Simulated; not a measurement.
# B3C2: one candidate structure, part 2 of 3

Where does B3C2 go from the start given, Ga3Ni2 type (P-3m1, No. 164)?

DFT PBE, scalar-relativistic, plane waves, PAW. Earlier steps stand in the parts before.

## 3. A loose first relaxation (candidate A)

input.yaml reads:

```yaml
crystal:
  lattice:
    - [3.1661738577, 0.0, 0.0]
    - [-1.5830869288, 2.7419869935, 0.0]
    - [0.0, 0.0, 3.8228629482]
  atoms:
    - { symbol: B, position: [0.0, 0.0, 0.0] }
    - { symbol: B, position: [0.3333333333, 0.6666666667, 0.625] }
    - { symbol: B, position: [0.6666666667, 0.3333333333, 0.375] }
    - { symbol: C, position: [0.3333333333, 0.6666666667, 0.138] }
    - { symbol: C, position: [0.6666666667, 0.3333333333, 0.862] }
basis:
  ecutwfc: 420
kpoints:
  mp_grid: { grid: [6, 6, 4] }
hamiltonian:
  xc: pbe
scf:
  occupations: { method: gaussian, width: 0.1 }
  lower_state_search: "off"
output:
  forces: true
  stress: true
  eigenvalues: true
relax:
  adjacent_minimum: "off"
  f_tol: 0.04
  max_steps: 70
  cell: { stress_tol: 0.4 }
```

Started as:

```sh
dft run input.yaml --threads 1 --pin off --max-ram 2560MiB --backend cpu --events-out ev --progress --plain --runs-dir out
```

Standard output:

```text
Warning: RAYON_NUM_THREADS=1 ignored (pool sized by the plan → 1); use --threads N
Engine: dft, x86_64-unknown-linux-gnu
[... 4 set-up lines as earlier in the session ...]
  parameter kappa = 0.804
  parameter beta = 0.06672455060314922
  exchange = pbe_x(kappa = kappa, mu = beta*pi^2/3)
  correlation = pbe_c(beta = beta)
Crystal: 5 atoms, lattice volume = 33.189 Å³
Basis set: ecut = 420 eV, 625 PW (Γ), exchange–correlation on 48×48×54 points (8 copies of the dense FFT grid, shifted against one another)
Bands: 14, of which v1, the nominal top of the filled ones, is band 9 counted from 1 (8 counted from 0)
[... 2 set-up lines as earlier in the session ...]
k-points: 24 of 144
Non-local potential: B, projectors of the file, l = 0: 2, l = 1: 2, l = 2: 1
Non-local potential: C, projectors of the file, l = 0: 2, l = 1: 2, l = 2: 1
PAW form: soft (Blöchl's): semilocal exchange-correlation on the pseudo side does not see the compensation charge
PAW one-centre angular grid: B, 110 points (default); XC on 64 Gauss nodes
PAW one-centre angular grid: C, 110 points (default); XC on 64 Gauss nodes
Initial density: superposition of atomic densities (neutral atoms: chi_scale 0, normalization atom), corrected by the library's trained network
Initial wavefunctions: pseudopotential atomic-orbital guess
Functional: x = pbe(κ = 0.804, μ = 0.2195149727645171), c = pbe(β = 0.06672455060314922)
SCF iter   1: F=—  HF=-957.347852 eV  |F-HF|=—  |Δ(HF+E_count)|=         —  Δρ=8.07e-3  dr2=1.19e-2  ethr=1.77e-3  ⟨swp⟩=5.0  Hψ=1782  notcnv=0
preconditioner: auto → none  [insulator: Δε(μ)=0.199 eV  Ē_g=11.456 eV  σ=0.100 eV  W_gap=0.84  n_scr=8 (ndim 8)  ℏωp=26.6 eV  f_vac=0.000  D(μ)=0.75/eV (n_scr^D=2)  ε∞_Penn≈6.4]
SCF iter   2: F=—  HF=-957.344598 eV  |F-HF|=—  |Δ(HF+E_count)|=   3.25e-3  Δρ=2.99e-3  dr2=1.27e-3  ethr=7.01e-5  ⟨swp⟩=1.6  Hψ=609  notcnv=0
SCF iter   3: F=—  HF=-957.344480 eV  |F-HF|=—  |Δ(HF+E_count)|=   1.18e-4  Δρ=6.64e-4  dr2=5.92e-5  ethr=7.46e-6  ⟨swp⟩=1.9  Hψ=479  notcnv=0
SCF iter   4: F=—  HF=-957.344487 eV  |F-HF|=—  |Δ(HF+E_count)|=   7.70e-6  Δρ=1.33e-4  dr2=1.95e-6  ethr=3.48e-7  ⟨swp⟩=2.1  Hψ=457  notcnv=0
iter 5 did not close the SCF: its close was put off for the readings that it lacked (scf_convergence_deferred on its scf_iter line)
SCF iter   5: F=-957.344488 eV  HF=-957.344488 eV  |F-HF|=8.30e-9  |Δ(HF+E_count)|=   6.86e-7  Δρ=1.04e-5  dr2=2.40e-8  ethr=1.15e-8  ⟨swp⟩=1.6  Hψ=419  notcnv=0
SCF iter   6: F=-957.344488 eV  HF=-957.344488 eV  |F-HF|=2.20e-10  |Δ(HF+E_count)|=   1.13e-9  Δρ=1.62e-6  dr2=3.14e-10  ethr=1.41e-10  ⟨swp⟩=4.1  Hψ=1291  notcnv=0
SCF 1 converged in 6 iterations: F = -957.344488 eV  dr2 = 3.14e-10
relax step   1: F+E_penalty+E_count = -957.34448793 eV  Δ(F+E_penalty+E_count) = +0.000e0 eV  max|allowed force component| = 4.196e0 eV/Å  Δτ_max = 0.0000 Å  P = -1.445 GPa  Ω = 33.189 Å³  (6 SCF iters, dr2 threshold 1.00e-7 eV, accepted)
Crystal: 5 atoms, lattice volume = 32.875 Å³
Initial density: handed on by an earlier stage of this run
Initial wavefunctions: those handed on with the density
iter 1 solved again at ethr=1.52e-3 eV; its pass at ethr=3.10e-3 eV (dr2=2.58e-1 eV) is discarded
SCF iter   1: F=—  HF=-958.370910 eV  |F-HF|=—  |Δ(HF+E_count)|=         —  Δρ=2.75e-2  dr2=2.60e-1  ethr=1.52e-3  ⟨swp⟩=1.0  Hψ=2430  notcnv=0
preconditioner: auto → none  [metal: Δε(μ)=0.026 eV  Ē_g=11.719 eV  σ=0.100 eV  W_gap=0.15  n_scr=8 (ndim 8)  ℏωp=26.7 eV  f_vac=0.000  D(μ)=1.34/eV (n_scr^D=8)]
SCF iter   2: F=—  HF=-958.313784 eV  |F-HF|=—  |Δ(HF+E_count)|=   5.71e-2  Δρ=8.85e-3  dr2=2.43e-2  ethr=1.52e-3  ⟨swp⟩=2.8  Hψ=587  notcnv=0
SCF iter   3: F=—  HF=-958.308255 eV  |F-HF|=—  |Δ(HF+E_count)|=   5.53e-3  Δρ=1.39e-3  dr2=3.78e-4  ethr=1.43e-4  ⟨swp⟩=2.5  Hψ=519  notcnv=0
SCF iter   4: F=—  HF=-958.308251 eV  |F-HF|=—  |Δ(HF+E_count)|=   3.98e-6  Δρ=2.46e-4  dr2=2.32e-5  ethr=2.22e-6  ⟨swp⟩=2.6  Hψ=504  notcnv=0
SCF iter   5: F=—  HF=-958.308248 eV  |F-HF|=—  |Δ(HF+E_count)|=   3.16e-6  Δρ=7.04e-5  dr2=8.64e-7  ethr=1.37e-7  ⟨swp⟩=2.2  Hψ=475  notcnv=0
SCF iter   6: F=-958.308248 eV  HF=-958.308248 eV  |F-HF|=2.93e-9  |Δ(HF+E_count)|=   8.52e-8  Δρ=4.87e-6  dr2=3.42e-9  ethr=2.94e-9  ⟨swp⟩=5.1  Hψ=1511  notcnv=0
SCF 2 converged in 6 iterations: F = -958.308248 eV  dr2 = 3.42e-9
relax step   2: F+E_penalty+E_count = -958.30824796 eV  Δ(F+E_penalty+E_count) = -9.638e-1 eV  max|allowed force component| = 5.616e0 eV/Å  Δτ_max = 0.0948 Å  P = -4.827 GPa  Ω = 32.875 Å³  energy of the carried Pulay correction = +7.452e-4 eV  (6 SCF iters, dr2 threshold 5.00e-7 eV, accepted)
Crystal: 5 atoms, lattice volume = 32.459 Å³
Basis set: ecut = 420 eV, 613 PW (Γ), exchange–correlation on 48×48×54 points (8 copies of the dense FFT grid, shifted against one another)
SCF iter   1: F=—  HF=-960.899724 eV  |F-HF|=—  |Δ(HF+E_count)|=         —  Δρ=5.41e-2  dr2=9.88e-1  ethr=3.10e-3  ⟨swp⟩=6.3  Hψ=2068  notcnv=0
preconditioner: auto → none  [metal: Δε(μ)=0.053 eV  Ē_g=12.380 eV  σ=0.100 eV  W_gap=0.29  n_scr=8 (ndim 8)  ℏωp=26.9 eV  f_vac=0.000  D(μ)=0.97/eV (n_scr^D=8)]
SCF iter   2: F=—  HF=-960.622405 eV  |F-HF|=—  |Δ(HF+E_count)|=   2.77e-1  Δρ=1.85e-2  dr2=1.18e-1  ethr=3.10e-3  ⟨swp⟩=2.2  Hψ=786  notcnv=0  defer=26
SCF iter   3: F=—  HF=-960.593643 eV  |F-HF|=—  |Δ(HF+E_count)|=   2.88e-2  Δρ=9.07e-3  dr2=1.16e-2  ethr=6.92e-4  ⟨swp⟩=2.2  Hψ=554  notcnv=0  defer=26
SCF iter   4: F=—  HF=-960.592767 eV  |F-HF|=—  |Δ(HF+E_count)|=   8.76e-4  Δρ=2.72e-3  dr2=2.03e-3  ethr=6.82e-5  ⟨swp⟩=2.0  Hψ=481  notcnv=0  defer=26
SCF iter   5: F=—  HF=-960.592405 eV  |F-HF|=—  |Δ(HF+E_count)|=   3.62e-4  Δρ=7.90e-4  dr2=1.41e-4  ethr=1.20e-5  ⟨swp⟩=2.1  Hψ=473  notcnv=0  defer=26
SCF iter   6: F=—  HF=-960.592397 eV  |F-HF|=—  |Δ(HF+E_count)|=   8.29e-6  Δρ=1.99e-4  dr2=5.71e-6  ethr=8.28e-7  ⟨swp⟩=2.2  Hψ=514  notcnv=0  defer=25
SCF iter   7: F=-960.592397 eV  HF=-960.592397 eV  |F-HF|=1.45e-8  |Δ(HF+E_count)|=   4.64e-7  Δρ=1.77e-5  dr2=3.74e-8  ethr=2.94e-9  ⟨swp⟩=7.2  Hψ=1648  notcnv=0
SCF 3 converged in 7 iterations: F = -960.592397 eV  dr2 = 3.74e-8
relax step   3: F+E_penalty+E_count = -960.59239729 eV  Δ(F+E_penalty+E_count) = -2.284e0 eV  max|allowed force component| = 5.015e0 eV/Å  Δτ_max = 0.1951 Å  P = -6.796 GPa  Ω = 32.459 Å³  energy of the carried Pulay correction = +1.743e-3 eV  (7 SCF iters, dr2 threshold 5.00e-7 eV, accepted)
[... from here on, the SCF cycles and remarks between the steps are left out ...]
relax step   4: F+E_penalty+E_count = -961.51214168 eV  Δ(F+E_penalty+E_count) = -9.197e-1 eV  max|allowed force component| = 4.663e0 eV/Å  Δτ_max = 0.1952 Å  P = +10.361 GPa  Ω = 32.025 Å³  energy of the carried Pulay correction = +2.799e-3 eV  (6 SCF iters, dr2 threshold 5.00e-7 eV, accepted)
relax step   5: F+E_penalty+E_count = -962.85418127 eV  Δ(F+E_penalty+E_count) = -1.342e0 eV  max|allowed force component| = 1.647e0 eV/Å  Δτ_max = 0.0189 Å  P = +3.771 GPa  Ω = 30.967 Å³  energy of the carried Pulay correction = +5.433e-3 eV  (6 SCF iters, dr2 threshold 5.00e-7 eV, accepted)
relax step   6: F+E_penalty+E_count = -963.45209382 eV  Δ(F+E_penalty+E_count) = -5.979e-1 eV  max|allowed force component| = 7.326e-1 eV/Å  Δτ_max = 0.0149 Å  P = +4.532 GPa  Ω = 30.372 Å³  energy of the carried Pulay correction = +6.953e-3 eV  (6 SCF iters, dr2 threshold 5.00e-7 eV, accepted)
relax step   7: F+E_penalty+E_count = -963.80096538 eV  Δ(F+E_penalty+E_count) = -3.489e-1 eV  max|allowed force component| = 3.687e-1 eV/Å  Δτ_max = 0.0185 Å  P = +5.279 GPa  Ω = 29.983 Å³  energy of the carried Pulay correction = +7.962e-3 eV  (6 SCF iters, dr2 threshold 5.00e-7 eV, accepted)
relax step   8: F+E_penalty+E_count = -963.93485114 eV  Δ(F+E_penalty+E_count) = -1.339e-1 eV  max|allowed force component| = 3.367e-1 eV/Å  Δτ_max = 0.0144 Å  P = +6.974 GPa  Ω = 29.999 Å³  energy of the carried Pulay correction = +7.920e-3 eV  (6 SCF iters, dr2 threshold 5.00e-7 eV, accepted)
relax step   9: F+E_penalty+E_count = -963.97236854 eV  Δ(F+E_penalty+E_count) = -3.752e-2 eV  max|allowed force component| = 5.750e-1 eV/Å  Δτ_max = 0.0201 Å  P = -0.054 GPa  Ω = 30.910 Å³  energy of the carried Pulay correction = +5.577e-3 eV  (6 SCF iters, dr2 threshold 5.00e-7 eV, accepted)
relax step  10: F+E_penalty+E_count = -964.00733385 eV  Δ(F+E_penalty+E_count) = -3.497e-2 eV  max|allowed force component| = 5.372e-1 eV/Å  Δτ_max = 0.0218 Å  P = -1.510 GPa  Ω = 31.317 Å³  energy of the carried Pulay correction = +4.553e-3 eV  (6 SCF iters, dr2 threshold 5.00e-7 eV, accepted)
relax step  11: F+E_penalty+E_count = -964.09460300 eV  Δ(F+E_penalty+E_count) = -8.727e-2 eV  max|allowed force component| = 6.866e-1 eV/Å  Δτ_max = 0.0862 Å  P = +3.964 GPa  Ω = 32.007 Å³  energy of the carried Pulay correction = +2.844e-3 eV  (6 SCF iters, dr2 threshold 5.00e-7 eV, accepted)
relax step  12: F+E_penalty+E_count = -964.14412420 eV  Δ(F+E_penalty+E_count) = -4.952e-2 eV  max|allowed force component| = 4.896e-1 eV/Å  Δτ_max = 0.0315 Å  P = +2.661 GPa  Ω = 32.336 Å³  energy of the carried Pulay correction = +2.041e-3 eV  (6 SCF iters, dr2 threshold 5.00e-7 eV, accepted)
relax step  13: F+E_penalty+E_count = -964.39598952 eV  Δ(F+E_penalty+E_count) = -2.519e-1 eV  max|allowed force component| = 7.717e-1 eV/Å  Δτ_max = 0.1123 Å  P = +1.193 GPa  Ω = 33.267 Å³  energy of the carried Pulay correction = -1.863e-4 eV  (6 SCF iters, dr2 threshold 5.00e-7 eV, accepted)
relax step  14: F+E_penalty+E_count = -964.63033867 eV  Δ(F+E_penalty+E_count) = -2.343e-1 eV  max|allowed force component| = 2.490e-1 eV/Å  Δτ_max = 0.1180 Å  P = +3.984 GPa  Ω = 33.930 Å³  energy of the carried Pulay correction = -1.733e-3 eV  (6 SCF iters, dr2 threshold 5.00e-7 eV, accepted)
relax step  15: F+E_penalty+E_count = -964.64620054 eV  Δ(F+E_penalty+E_count) = -1.586e-2 eV  max|allowed force component| = 1.001e-1 eV/Å  Δτ_max = 0.0239 Å  P = +0.671 GPa  Ω = 34.689 Å³  energy of the carried Pulay correction = -3.469e-3 eV  (6 SCF iters, dr2 threshold 5.00e-7 eV, accepted)
relax step  16: F+E_penalty+E_count = -964.64895406 eV  Δ(F+E_penalty+E_count) = -2.754e-3 eV  max|allowed force component| = 8.418e-2 eV/Å  Δτ_max = 0.0094 Å  P = +0.073 GPa  Ω = 34.642 Å³  energy of the carried Pulay correction = -3.363e-3 eV  (6 SCF iters, dr2 threshold 5.00e-7 eV, accepted)
relax step  17: F+E_penalty+E_count = -964.65018451 eV  Δ(F+E_penalty+E_count) = -1.230e-3 eV  max|allowed force component| = 2.188e-2 eV/Å  Δτ_max = 0.0089 Å  P = +0.142 GPa  Ω = 34.664 Å³  energy of the carried Pulay correction = -3.411e-3 eV  (6 SCF iters, dr2 threshold 5.00e-7 eV, accepted)
relax step  18: F+E_penalty+E_count = -965.08002065 eV  Δ(F+E_penalty+E_count) = -4.298e-1 eV  max|allowed force component| = 1.276e-1 eV/Å  Δτ_max = 0.0000 Å  P = +6.391 GPa  Ω = 34.664 Å³  stress off target by 1.76e1 GPa  SCF on the basis re-selected at this cell (its energy is not comparable with the rows above)  (7 SCF iters)
relax step  19: F+E_penalty+E_count = -965.18160781 eV  Δ(F+E_penalty+E_count) = -1.016e-1 eV  max|allowed force component| = 1.171e-1 eV/Å  Δτ_max = 0.0234 Å  P = +2.860 GPa  Ω = 36.013 Å³  energy of the carried Pulay correction = -4.478e-3 eV  (6 SCF iters, dr2 threshold 5.00e-7 eV, accepted)
relax step  20: F+E_penalty+E_count = -965.24141243 eV  Δ(F+E_penalty+E_count) = -5.980e-2 eV  max|allowed force component| = 7.281e-2 eV/Å  Δτ_max = 0.0334 Å  P = +0.567 GPa  Ω = 37.320 Å³  energy of the carried Pulay correction = -9.884e-3 eV  (6 SCF iters, dr2 threshold 5.00e-7 eV, accepted)
relax step  21: F+E_penalty+E_count = -965.27574795 eV  Δ(F+E_penalty+E_count) = -3.434e-2 eV  max|allowed force component| = 4.220e-2 eV/Å  Δτ_max = 0.0300 Å  P = +0.493 GPa  Ω = 38.341 Å³  energy of the carried Pulay correction = -1.488e-2 eV  (6 SCF iters, dr2 threshold 5.00e-7 eV, accepted)
relax step  22: F+E_penalty+E_count = -965.28876792 eV  Δ(F+E_penalty+E_count) = -1.302e-2 eV  max|allowed force component| = 3.147e-2 eV/Å  Δτ_max = 0.0283 Å  P = +0.780 GPa  Ω = 39.379 Å³  energy of the carried Pulay correction = -2.082e-2 eV  (6 SCF iters, dr2 threshold 5.00e-7 eV, accepted)
relax step  23: F+E_penalty+E_count = -965.28801500 eV  Δ(F+E_penalty+E_count) = +7.529e-4 eV  max|allowed force component| = 8.379e-3 eV/Å  Δτ_max = 0.0157 Å  P = +0.024 GPa  Ω = 40.012 Å³  energy of the carried Pulay correction = -2.486e-2 eV  (6 SCF iters, dr2 threshold 5.00e-7 eV, accepted)
relax step  24: F+E_penalty+E_count = -965.28699534 eV  Δ(F+E_penalty+E_count) = +1.020e-3 eV  max|allowed force component| = 5.544e-3 eV/Å  Δτ_max = 0.0049 Å  P = +0.037 GPa  Ω = 40.209 Å³  energy of the carried Pulay correction = -2.611e-2 eV  (7 SCF iters, accepted)
relax step  25: F+E_penalty+E_count = -965.33781273 eV  Δ(F+E_penalty+E_count) = -5.082e-2 eV  max|allowed force component| = 1.092e-2 eV/Å  Δτ_max = 0.0000 Å  P = +0.596 GPa  Ω = 40.209 Å³  stress off target by 1.86e0 GPa  SCF on the basis re-selected at this cell (its energy is not comparable with the rows above)  (6 SCF iters)
relax step  26: F+E_penalty+E_count = -965.34579220 eV  Δ(F+E_penalty+E_count) = -7.979e-3 eV  max|allowed force component| = 1.513e-2 eV/Å  Δτ_max = 0.0265 Å  P = +0.711 GPa  Ω = 41.317 Å³  energy of the carried Pulay correction = -2.927e-3 eV  (6 SCF iters, dr2 threshold 5.00e-7 eV, accepted)
relax step  27: F+E_penalty+E_count = -965.34287684 eV  Δ(F+E_penalty+E_count) = +2.915e-3 eV  max|allowed force component| = 1.097e-1 eV/Å  Δτ_max = 0.0137 Å  P = -1.127 GPa  Ω = 42.693 Å³  energy of the carried Pulay correction = -7.416e-3 eV  (6 SCF iters, dr2 threshold 5.00e-7 eV, accepted)
relax step  28: F+E_penalty+E_count = -965.34548871 eV  Δ(F+E_penalty+E_count) = -2.612e-3 eV  max|allowed force component| = 6.889e-3 eV/Å  Δτ_max = 0.0165 Å  P = -0.051 GPa  Ω = 42.912 Å³  energy of the carried Pulay correction = -8.181e-3 eV  (6 SCF iters, dr2 threshold 5.00e-7 eV, accepted)
relax step  29: F+E_penalty+E_count = -965.35650334 eV  Δ(F+E_penalty+E_count) = -1.101e-2 eV  max|allowed force component| = 7.572e-3 eV/Å  Δτ_max = 0.0000 Å  P = +0.019 GPa  Ω = 42.912 Å³  stress off target by 4.18e-1 GPa  SCF on the basis re-selected at this cell (its energy is not comparable with the rows above)  (5 SCF iters)
relax step  30: F+E_penalty+E_count = -965.35623945 eV  Δ(F+E_penalty+E_count) = +2.639e-4 eV  max|allowed force component| = 1.205e-2 eV/Å  Δτ_max = 0.0138 Å  P = +0.081 GPa  Ω = 43.571 Å³  energy of the carried Pulay correction = -1.584e-3 eV  (6 SCF iters, dr2 threshold 4.37e-7 eV, accepted)
relax step  31: F+E_penalty+E_count = -965.35509043 eV  Δ(F+E_penalty+E_count) = +1.149e-3 eV  max|allowed force component| = 3.200e-3 eV/Å  Δτ_max = 0.0112 Å  P = +0.053 GPa  Ω = 44.185 Å³  energy of the carried Pulay correction = -3.209e-3 eV  (7 SCF iters, accepted)
iter 1 solved again at ethr=1.12e-7 eV; its pass at ethr=3.10e-3 eV (dr2=1.90e-5 eV) is discarded
SCF iter   1: F=—  HF=-965.358851 eV  |F-HF|=—  |Δ(HF+E_count)|=         —  Δρ=1.69e-4  dr2=1.78e-6  ethr=1.12e-7  ⟨swp⟩=4.0  Hψ=3132  notcnv=0
preconditioner: auto → LDOS  [insulator: Δε(μ)=0.410 eV  Ē_g=11.896 eV  σ=0.100 eV  W_gap=0.77  n_scr=4 (ndim 8)  ℏωp=23.0 eV  f_vac=0.119  D(μ)=1.16/eV (n_scr^D=4)  ε∞_Penn≈4.7  β→1.0]
SCF iter   2: F=—  HF=-965.358868 eV  |F-HF|=—  |Δ(HF+E_count)|=   1.77e-5  Δρ=2.18e-5  dr2=2.05e-7  ethr=1.05e-8  ⟨swp⟩=2.4  Hψ=556  notcnv=0
SCF iter   3: F=—  HF=-965.358868 eV  |F-HF|=—  |Δ(HF+E_count)|=   7.21e-9  Δρ=7.81e-6  dr2=2.71e-8  ethr=1.20e-9  ⟨swp⟩=2.0  Hψ=526  notcnv=0
SCF iter   4: F=-965.358868 eV  HF=-965.358868 eV  |F-HF|=6.93e-10  |Δ(HF+E_count)|=   4.43e-9  Δρ=1.49e-6  dr2=1.15e-9  ethr=1.88e-11  ⟨swp⟩=4.4  Hψ=1643  notcnv=0
SCF 32 converged in 4 iterations: F = -965.358868 eV  dr2 = 1.15e-9
relax step  32: F+E_penalty+E_count = -965.35886822 eV  Δ(F+E_penalty+E_count) = -3.778e-3 eV  max|allowed force component| = 3.634e-3 eV/Å  Δτ_max = 0.0000 Å  P = +0.076 GPa  Ω = 44.185 Å³  stress off target by 2.11e-1 GPa  SCF on the basis re-selected at this cell (its energy is not comparable with the rows above)  (4 SCF iters)
basis re-selected at this cell: Δ(F+E_penalty+E_count) = -3.778e-3 eV, ΔP = +0.023 GPa vs the last step (what re-selecting the basis moved, of the pressure what is left beyond the Pulay correction that the steps carried, after the strain that the cell walked since its last selection, with what the two solves' SCF thresholds leave and, on support functions, any second-order correction that the steps lacked; it is no measure of the basis error at this ecutwfc). This SCF's stress stands 2.11e-1 GPa from its target on what of the cell is left free (relax.cell.stress_tol is 4.00e-1 GPa) and its largest allowed force component is 3.63e-3 eV/Å (relax.f_tol is 4.00e-2 eV/Å): within both
SCF converged after 4 iterations
Free energy (F): -965.358868 eV
Harris-Foulkes:  -965.358868 eV  (|F-HF|=6.93e-10)
Internal energy: -965.353076 eV  (E = F + TS)
E sigma→0 (E₀):  -965.355972 eV
Entropy (-TS):   -0.005792 eV (-1.158 meV/atom)
Fermi energy:    7.082424 eV
--- Per-component energies (eV) ---
  E_band       = -4.240322
  E_kinetic    = 319.473149
  E_local      = -612.783094  (includes V_loc(G=0)·N_el)
  E_nonlocal   = 91.494163
  E_hartree    = 224.896000
  E_xc         = -191.068536
  E_vxc        = -231.604756  (∫ρ·V_xc dr)
  E_paw        = -433.600719  (= ΣΔE_a)
  E_vpaw       = -20.611800  (= ΣTr[D̂ρ^β])
  E_aug_tail   = 0.000007  (compensation charges beyond the density's cutoff)
  E_ewald      = -363.764045
  E_smearing   = -0.005792  (= −TS)
  E_closure    = -0.000000  (closes the sum)
  Σ components = -965.358868   (vs F -965.358868, Δ=0.00e0)
--- Forces (eV/Å), atoms counted from 1 ---
  atom   1  B      0.00000000    -0.00000000     0.00000000
  atom   2  B     -0.00000000    -0.00000000    -0.00363399
  atom   3  B      0.00000000     0.00000000     0.00363399
  atom   4  C      0.00000000     0.00000000     0.00075906
  atom   5  C      0.00000000     0.00000000    -0.00075906
  max |Σ_I F_I| component: 5.55e-17 eV/Å
--- Stress (GPa, compression-positive) ---
        0.008227      -0.000000       0.000000
       -0.000000       0.008227       0.000000
        0.000000       0.000000       0.210958
  P = ⅓ Tr σ = 0.0758 GPa (0.758 kbar)
--- Band table (eV; the first three rows and the last of 24) ---
  k-point 0: bands = ["-10.5503", "-8.8552", "-2.2400", "1.5586", "5.7221", "5.7221", "5.9093", "5.9093", "8.7113", "10.4804", "10.4804", "14.1642", "14.8141", "15.3520"]
  k-point 1: bands = ["-10.5431", "-8.8732", "-2.1247", "1.3091", "5.7244", "5.7244", "5.9072", "5.9072", "9.3234", "10.4808", "10.4808", "13.2882", "14.8890", "15.3446"]
  k-point 2: bands = ["-10.5359", "-8.8913", "-1.9970", "1.0585", "5.7270", "5.7270", "5.9047", "5.9047", "10.2247", "10.4812", "10.4812", "12.2248", "14.9101", "15.3372"]
  k-point 23: bands = ["-4.6620", "-4.6620", "-2.6659", "-1.6254", "-1.5327", "-1.5327", "4.2974", "4.2974", "6.5343", "8.4920", "8.4920", "11.0058", "14.6999", "14.6999"]
--- Relaxed structure (28 steps of the walk, 28 accepted, 4 SCFs on fresh bases) ---
  F+E_penalty+E_count = -965.35886822 eV   max|allowed force component| = 3.634e-3 eV/Å   (the final SCF, on the basis selected at the relaxed cell)
  cell:  # Å, volume = 44.1850 Å³
    - [2.689883914396825, -2.4525011882376133e-11, -2.911062261802384e-32]
    - [-1.3449419571771732, 2.3295078031110394, 6.400571602005189e-33]
    - [-3.514839222631719e-32, -1.1369292542515963e-32, 7.051426940873237]
  atoms:
    - { symbol: B, position: [-1.0587044965423596e-33, -3.675813707231251e-34, -2.7226560294979e-19] }
    - { symbol: B, position: [0.3333333333333333, 0.6666666666666666, 0.7818014889780628] }
    - { symbol: B, position: [0.6666666666666665, 0.3333333333333333, 0.21819851102193746] }
    - { symbol: C, position: [0.3333333333333333, 0.6666666666666666, 0.21111262758415775] }
    - { symbol: C, position: [0.6666666666666665, 0.3333333333333333, 0.7888873724158424] }
```

It took 34 s on 1 thread of Intel Xeon 6975P-C (Granite Rapids), shared host; peak memory 0.33 GiB.

Step by step:

| step | E - E(step 1) (eV/cell) | largest force component (eV/Å) | pressure (GPa) | volume (Å³) |
| --- | --- | --- | --- | --- |
| 1 | 0.0000 | 4.1965 | -1.45 | 33.19 |
| 2 | -0.9638 | 5.6158 | -4.83 | 32.87 |
| 3 | -3.2479 | 5.0150 | -6.80 | 32.46 |
| 4 | -4.1677 | 4.6632 | 10.36 | 32.03 |
| 5 | -5.5097 | 1.6470 | 3.77 | 30.97 |
| 6 | -6.1076 | 0.7326 | 4.53 | 30.37 |
| 7 | -6.4565 | 0.3687 | 5.28 | 29.98 |
| 8 | -6.5904 | 0.3367 | 6.97 | 30.00 |
| 9 | -6.6279 | 0.5750 | -0.05 | 30.91 |
| 10 | -6.6628 | 0.5372 | -1.51 | 31.32 |
| 11 | -6.7501 | 0.6865 | 3.96 | 32.01 |
| 12 | -6.7996 | 0.4896 | 2.66 | 32.34 |
| 13 | -7.0515 | 0.7717 | 1.19 | 33.27 |
| 14 | -7.2859 | 0.2490 | 3.98 | 33.93 |
| 15 | -7.3017 | 0.1001 | 0.67 | 34.69 |
| 16 | -7.3045 | 0.0842 | 0.07 | 34.64 |
| 17 | -7.3057 | 0.0219 | 0.14 | 34.66 |
| 18 | -7.7355 | 0.1276 | 6.39 | 34.66 |
| 19 | -7.8371 | 0.1171 | 2.86 | 36.01 |
| 20 | -7.8969 | 0.0728 | 0.57 | 37.32 |
| 21 | -7.9313 | 0.0422 | 0.49 | 38.34 |
| 22 | -7.9443 | 0.0315 | 0.78 | 39.38 |
| 23 | -7.9435 | 0.0084 | 0.02 | 40.01 |
| 24 | -7.9425 | 0.0055 | 0.04 | 40.21 |
| 25 | -7.9933 | 0.0109 | 0.60 | 40.21 |
| 26 | -8.0013 | 0.0151 | 0.71 | 41.32 |
| 27 | -7.9984 | 0.1097 | -1.13 | 42.69 |
| 28 | -8.0010 | 0.0069 | -0.05 | 42.91 |
| 29 | -8.0120 | 0.0076 | 0.02 | 42.91 |
| 30 | -8.0118 | 0.0121 | 0.08 | 43.57 |
| 31 | -8.0106 | 0.0032 | 0.05 | 44.18 |
| 32 | -8.0144 | 0.0036 | 0.08 | 44.18 |

Step 1 is the start. Steps 18, 25, 29, 32 each repeat the geometry before them on a plane-wave basis chosen anew, so the energy can jump there without any move. The walk judges its steps with a correction for the finite basis (Pulay term) that this column leaves out, so accepted steps can climb here and lower ones be refused.

|  | before | after | change |
| --- | --- | --- | --- |
| a (Å) | 3.166 | 2.690 | -15.0 % |
| b (Å) | 3.166 | 2.690 | -15.0 % |
| c (Å) | 3.823 | 7.051 | +84.5 % |
| volume (Å³/atom) | 6.64 | 8.84 | +33.1 % |
| shortest distance (Å) | 1.862 | 1.554 | -16.5 % |
| space group (0.01 Å) | P-3m1 | P-3m1 | same |

The end holds layers, chains or molecules that no bond joins, and this functional has no dispersion term, so the space between them comes out too large.

The run keeps the 12 symmetry operations of the start, so it could not have lowered the symmetry.

(Continued in part 3 of 3.)
